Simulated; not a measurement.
# ClH₂NSi + H₂: a complex and its separated parts

Aim: how far the complex at one end of a reaction step lies below its separated, relaxed parts, level by level.

Program: an electronic-structure code, Gaussian basis. Level of theory: PBE0-D4/def2-TZVP structures, single points in def2-TZVPP, no counterpoise correction. These are calculated values, not measurements.

Levels: SPW92, PBE-D4, BLYP-D4, r2SCAN-D4, B97M-V, PBE0-D4, B3LYP-D4, r2SCAN0-D4, BHLYP-D4, CAM-B3LYP-D4, wB97X-V, wB97M-V, B2PLYP, PBE-QIDH, RPA on PBE, Hartree-Fock, MP2, CCSD, CCSD(T).

Cores are frozen in the correlated methods. B3LYP uses VWN-RPA correlation. B2PLYP carries no dispersion term here.

57 further runs of the same task are left out: 1 that didn't finish, 56 set aside as unsound or not needed.

### Step 1. Where the work starts

The complex: 7 atoms, charge 0, spin multiplicity 1.

Atoms are counted from 1 here; the program's logs count them from 0.

Bond lengths: Si1–N3 1.582 Å, Si1–H5 1.480 Å, Si1–Cl6 2.017 Å, H2–H4 0.748 Å, N3–H7 1.011 Å. Angles: N3–Si1–H5 133.0°, N3–Si1–Cl6 119.4°, H5–Si1–Cl6 107.6°, Si1–N3–H7 121.3°.

As a file:

```xyz
7
charge 0, multiplicity 1
Si   -0.5825   -0.4669   -0.4639
H     0.6899    0.9853    2.0957
N     0.5255   -0.3598   -1.5886
H     1.1284    1.0821    1.4978
H    -1.7190    0.4002   -0.0808
Cl   -0.5953   -2.0657    0.7652
H     0.5531    0.4250   -2.2256
```

Its parts: ClH₂NSi holds atoms 1, 3, 5, 6, 7; H₂ holds atoms 2, 4. Each part counts its atoms afresh in its own runs.

### Step 2. Relaxing ClH₂NSi alone

Input file relax-a/in.yaml:

```yaml
crystal:
  periodic: [false, false, false]
  atoms:
    - {symbol: Si, position_ang: [-0.582517, -0.466947, -0.463916]}
    - {symbol: N, position_ang: [0.525526, -0.359796, -1.588629]}
    - {symbol: H, position_ang: [-1.719008, 0.400163, -0.080789]}
    - {symbol: Cl, position_ang: [-0.595270, -2.065678, 0.765241]}
    - {symbol: H, position_ang: [0.553050, 0.424991, -2.225593]}
basis:
  gaussian: {orbitals: def2-TZVP}
hamiltonian: {xc: pbe0, dispersion: d4}
relax: {f_tol: 0.005, max_steps: 200}
```

On the command line:

```console
$ dft run in.yaml --threads 2 --pin off --events-out ev --progress --plain --max-ram 4352MiB
```

After this run come: Relaxing H₂ alone; SPW92/def2-TZVPP; PBE-D4/def2-TZVPP; BLYP-D4/def2-TZVPP; r2SCAN-D4/def2-TZVPP; B97M-V/def2-TZVPP; PBE0-D4/def2-TZVPP; B3LYP-D4/def2-TZVPP; r2SCAN0-D4/def2-TZVPP; BHLYP-D4/def2-TZVPP; CAM-B3LYP-D4/def2-TZVPP; wB97X-V/def2-TZVPP; wB97M-V/def2-TZVPP; B2PLYP/def2-TZVPP; PBE-QIDH/def2-TZVPP; RPA on PBE/def2-TZVPP; CCSD(T)/def2-TZVPP; Vibrations of ClH₂NSi; Vibrations of H₂.

Q: Predict the outcome of this session. Wanted: complex less parts, CCSD(T)/def2-TZVPP; with zero-point energy; largest T1 diagnostic.

**Answer**, as computed:

| quantity | value |
| --- | --- |
| complex less parts, CCSD(T)/def2-TZVPP | -1.71 kJ/mol |
| with zero-point energy | +2.30 kJ/mol |
| largest T1 diagnostic | 0.017 |

**Reading.** At CCSD(T) the complex lies 1.71 kJ/mol below its parts. Among the functionals PBE-QIDH lands nearest to CCSD(T) (-0.34 kJ/mol) and SPW92 farthest (-5.78 kJ/mol). By rung, the mean size of the error is: LDA 5.78, GGA 1.60, meta-GGA 1.05, hybrid 1.72, range-separated hybrid 1.66, double hybrid 0.90 kJ/mol. PBE-D4 gives a relative energy 2.60 kJ/mol too low, an error of 152 % of the reference. No counterpoise was applied, and triple zeta lacks some correlation, so the CCSD(T) reference has a basis error of its own, and close matches with it are partly luck.

Run times: 122 of the runs behind this (inputs of 2 to 7 atoms) took 0.05 to 51 s of wall time each (median 1.9 s), on 2 threads of Arm Neoverse V2. Among them: BLYP-D4/def2-TZVPP (5 runs, 2 to 7 atoms), 0.1 to 1.5 s each; PBE0-D4/def2-TZVPP (5 runs, 2 to 7 atoms), 0.1 to 1.9 s each; PBE0-D4/def2-TZVP relaxation (2 runs, 2 to 5 atoms), 0.15 to 5.5 s each; r2SCAN0-D4/def2-TZVPP (5 runs, 2 to 7 atoms), 0.3 to 3.5 s each; B97M-V/def2-TZVPP (5 runs, 2 to 7 atoms), 0.2 to 6 s each; PBE0-D4/def2-TZVP vibrational analysis (5 runs, 2 to 7 atoms), 0.2 to 51 s each. The times give a sense of scale, and aren't a controlled comparison. The hosts were shared, so the times are rough. The program was a development build.
